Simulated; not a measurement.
# K3Pd: from a guess to a relaxed structure

Where does this trial cell of K3Pd go when cell and atoms are let free?

Computed with an electronic-structure code (DFT PBE, scalar-relativistic, plane waves, PAW, unless a step's input says otherwise).

1 further run of the same task is left out (it didn't finish).

## Step 1: Starting point

Symmetry: Im-3m, No. 229, cubic system. Conventional cell: a = 6.936 Å, b = 6.936 Å, c = 6.936 Å, α = 90.00°, β = 90.00°, γ = 90.00°. K (site symmetry 4/mmm) is surrounded by 4 K at 3.47 Å and 2 Pd at 3.47 Å. Around Pd (site symmetry m-3m) lie 6 K at 3.47 Å.

Structure file:

```cif
data_structure
_symmetry_space_group_name_H-M 'P 1'
_symmetry_Int_Tables_number 1
_cell_length_a 6.0066
_cell_length_b 6.0066
_cell_length_c 6.0066
_cell_angle_alpha 109.471
_cell_angle_beta 109.471
_cell_angle_gamma 109.471
_cell_volume 166.83
loop_
_atom_site_label
_atom_site_type_symbol
_atom_site_fract_x
_atom_site_fract_y
_atom_site_fract_z
_atom_site_occupancy
K1 K 0.00000 0.50000 0.50000 1
K2 K 0.50000 0.00000 0.50000 1
K3 K 0.50000 0.50000 0.00000 1
Pd1 Pd 0.00000 0.00000 0.00000 1
```

A structure generator made this guess: random cell by space group and Wyckoff sites (Im-3m, No. 229). The dimensions are guesses.

## Step 2: A first look at the guess

input.yaml

```yaml
crystal:
  lattice:
    - [-3.46790678, 3.46790678, 3.46790678]
    - [3.46790678, -3.46790678, 3.46790678]
    - [3.46790678, 3.46790678, -3.46790678]
  atoms:
    - { symbol: K, position: [0.0, 0.5, 0.5] }
    - { symbol: K, position: [0.5, 0.0, 0.5] }
    - { symbol: K, position: [0.5, 0.5, 0.0] }
    - { symbol: Pd, position: [0.0, 0.0, 0.0] }
basis:
  ecutwfc: 420
kpoints:
  mp_grid: { grid: [4, 4, 4] }
hamiltonian:
  xc: pbe
scf:
  occupations: { method: gaussian, width: 0.1 }
  lower_state_search: "off"
output:
  forces: true
  stress: true
  eigenvalues: true
```

Command:

```
> dft run input.yaml --threads 1 --pin off --max-ram 2048MiB --backend cpu --events-out ev --progress --plain --runs-dir out
```

What it wrote, cut to the lines that bear on the results:

```text
[...]
SCF converged after 7 iterations
Free energy (F): -11585.015705 eV
[...]
E sigma→0 (E₀):  -11585.004431 eV
Entropy (-TS):   -0.022550 eV (-5.637 meV/atom)
Fermi energy:    4.590886 eV
[...]
--- Forces (eV/Å), atoms counted from 1 ---
  atom   1  K     -0.00000000    -0.00000000    -0.00000000
  atom   2  K      0.00000000     0.00000000    -0.00000000
  atom   3  K      0.00000000    -0.00000000    -0.00000000
  atom   4  Pd    -0.00000000     0.00000000     0.00000000
[...]
--- Stress (GPa, compression-positive) ---
        0.115980      -0.000000       0.000000
        0.000000       0.115980       0.000000
       -0.000000       0.000000       0.115980
  P = ⅓ Tr σ = 0.1160 GPa (1.160 kbar)
--- Band table (eV; the first three rows and the last of 8) ---
  k-point 0: bands = ["-78.2395", "-44.0113", "-44.0113", "-44.0113", "-27.4826", "-27.3983", "-27.3983", "-11.2688", "-11.2688", "-11.2688", "-10.7959", "-10.7959", "-10.7959", "-10.7202", "-10.7202", "-10.7202", "1.8424", "3.1993", "3.1993", "3.1993", "3.2676", "3.2676", "6.5776", [...]
[...]
```

Wall time 4.1 s (1 thread of Arm Neoverse N1, shared host); peak memory 0.4 GiB.

Read-out: pressure 0.1 GPa, largest force 0.00 eV/Å, gap on this mesh none (metal). A cheap, loose relaxation comes first.

## Step 3: Rough relaxation on the coarse mesh

Edit input.yaml of step 2 so:

```diff
@@ -23 +23,6 @@
   eigenvalues: true
+relax:
+  adjacent_minimum: "off"
+  f_tol: 0.04
+  max_steps: 70
+  cell: { stress_tol: 0.4 }
```

Command:

```
> dft run input.yaml --threads 1 --pin off --max-ram 2048MiB --backend cpu --events-out ev --progress --plain --runs-dir out
```

What it wrote, cut to the lines that bear on the results:

```text
Warning: RAYON_NUM_THREADS=1 ignored (pool sized by the plan → 1); use --threads N
[...]
Pseudopotentials: kind: paw
Pseudopotential: K, paw, valence charge 9, recommended cutoff 420 eV (normal), K.paw
Pseudopotential: Pd, paw, valence charge 18, recommended cutoff 420 eV (normal), Pd.paw
Functional definition: PBE
[...]
Crystal: 4 atoms, lattice volume = 166.825 Å³
Basis set: ecut = 420 eV, 3319 PW (Γ), exchange–correlation on 90×90×90 points (8 copies of the dense FFT grid, shifted against one another)
Bands: 27, of which v1, the nominal top of the filled ones, is band 23 counted from 1 (22 counted from 0)
Symmetry: 48 space group operations
Space group: Im-3m (ITA 229), of the structure as read, at distance tolerance 5.5e-5 Å
k-points: 8 of 64
[...]
SCF iter   1: F=—  HF=-11585.016383 eV  |F-HF|=—  |Δ(HF+E_count)|=         —  Δρ=1.58e-3  dr2=1.09e-2  ethr=1.77e-3  ⟨swp⟩=6.4  Hψ=918  notcnv=0
[...]
  atom   2  K      0.00000000    -0.00000000     0.00000000
  atom   3  K      0.00000000    -0.00000000    -0.00000000
  atom   4  Pd    -0.00000000     0.00000000     0.00000000
[...]
--- Stress (GPa, compression-positive) ---
        0.115988       0.000000      -0.000000
        0.000000       0.115988       0.000000
        0.000000      -0.000000       0.115988
  P = ⅓ Tr σ = 0.1160 GPa (1.160 kbar)
--- Band table (eV; the first three rows and the last of 8) ---
[... band rows left out ...]
[...]
--- Relaxed structure (1 steps of the walk, 1 accepted, 1 SCFs on fresh bases) ---
  F+E_penalty+E_count = -11585.01570550 eV   max|allowed force component| = 1.154e-29 eV/Å   (the final SCF, on the basis selected at the relaxed cell)
  cell:  # Å, volume = 166.8254 Å³
    - [-3.46790678, 3.46790678, 3.46790678]
    - [3.46790678, -3.46790678, 3.46790678]
    - [3.46790678, 3.46790678, -3.46790678]
  atoms:
    - { symbol: K, position: [0.0, 0.5, 0.5] }
    - { symbol: K, position: [0.5, 0.0, 0.5] }
    - { symbol: K, position: [0.5, 0.5, 0.0] }
    - { symbol: Pd, position: [0.0, 0.0, 0.0] }
```

Wall time 9.3 s (1 thread of Arm Neoverse N1, shared host); peak memory 0.41 GiB.

The steps of the relaxation:

```
step  energy from step 1 (eV/cell)  largest force component (eV/Å)  pressure (GPa)  volume (Å³)
   1                        0.0000                          0.0000            0.12       166.83
   2                        0.0000                          0.0000            0.12       166.83
```

Step 1 is the start. Step 2 repeats the geometry before it on a plane-wave basis chosen anew for that cell, so its energy need not be comparable with the rows above.

Lengths and angles in the start's conventional setting:

|  | before | after | change |
| --- | --- | --- | --- |
| a (Å) | 6.936 | 6.936 | 0.0 % |
| b (Å) | 6.936 | 6.936 | 0.0 % |
| c (Å) | 6.936 | 6.936 | 0.0 % |
| volume (Å³/atom) | 41.71 | 41.71 | 0.0 % |
| shortest distance (Å) | 3.468 | 3.468 | 0.0 % |
| space group (0.01 Å) | Im-3m | Im-3m | same |

The run keeps the 48 symmetry operations of the start, so it could not have lowered the symmetry.

## Step 4: Spin check on a coarse mesh

Edit input.yaml of step 3 so:

```diff
@@ -9,3 +9,3 @@
     - { symbol: K, position: [0.5, 0.5, 0.0] }
-    - { symbol: Pd, position: [0.0, 0.0, 0.0] }
+    - { symbol: Pd, position: [0.0, 0.0, 0.0], spin: 1.0 }
 basis:
@@ -23,6 +23,4 @@
   eigenvalues: true
-relax:
-  adjacent_minimum: "off"
-  f_tol: 0.04
-  max_steps: 70
-  cell: { stress_tol: 0.4 }
+  populations: true
+magnetization:
+  spin_polarized: true
```

Command:

```
> dft run input.yaml --threads 1 --pin off --max-ram 2048MiB --backend cpu --events-out ev --progress --plain --runs-dir out
```

What it wrote, cut to the lines that bear on the results:

```text
[...]
SCF converged after 17 iterations
Magnetization: 0.0005 μB (22.5003 up, 22.4997 down)
Absolute magnetization: 0.0006 μB (∫|ρ↑−ρ↓|, with the PAW one-centre terms)
Spin contamination: 0.0000 ħ² per cell (⟨S²⟩ above its minimum at these occupations)
Per-site moments (μB) at R_I (Å): [(3.697165295537341e-5, 1.43051154675), (3.697165295518918e-5, 1.43051154675), (3.697165295526302e-5, 1.43051154675), (2.282130567544131e-5, 1.43051154675)]
Free energy (F): -11585.015705 eV
[...]
E sigma→0 (E₀):  -11585.004431 eV
Entropy (-TS):   -0.022550 eV (-5.637 meV/atom)
Fermi energy:    4.590879 eV
[...]
--- Forces (eV/Å), atoms counted from 1 ---
  atom   1  K      0.00000000    -0.00000000    -0.00000000
  atom   2  K      0.00000000    -0.00000000    -0.00000000
  atom   3  K      0.00000000    -0.00000000     0.00000000
  atom   4  Pd    -0.00000000     0.00000000     0.00000000
[...]
--- Stress (GPa, compression-positive) ---
        0.116010      -0.000000       0.000000
        0.000000       0.116010       0.000000
        0.000000      -0.000000       0.116010
  P = ⅓ Tr σ = 0.1160 GPa (1.160 kbar)
--- Band table (eV; the first three rows and the last of 16) ---
[...]
--- Löwdin populations: 4 sites ---
  site symbol       q [e]    m [muB]
     0      K      8.8743     0.0001
     1      K      8.8743     0.0001
     2      K      8.8743     0.0001
     3     Pd     17.8182    -0.0000
  spilling = 0.012418 (of n_electrons = 45.000000)
```

Wall time 18 s (1 thread of Arm Neoverse N1, shared host); peak memory 0.43 GiB.

By site:

| atom | Löwdin electrons |
| --- | --- |
| K1 | 8.87 |
| K2 | 8.87 |
| K3 | 8.87 |
| Pd4 | 17.82 |

The Löwdin counts miss 0.56 of the 45 electrons, which the atomic orbitals do not span, so they are no charges.

The same cell is solved with trial moments on Pd. The largest site moment that stays is 0.00 μB and the cell's total 0.00 μB. The workflow keeps spin only above 0.25 μB on a site, so the next run goes without spin.

(Part 1 of 2 ends here.)
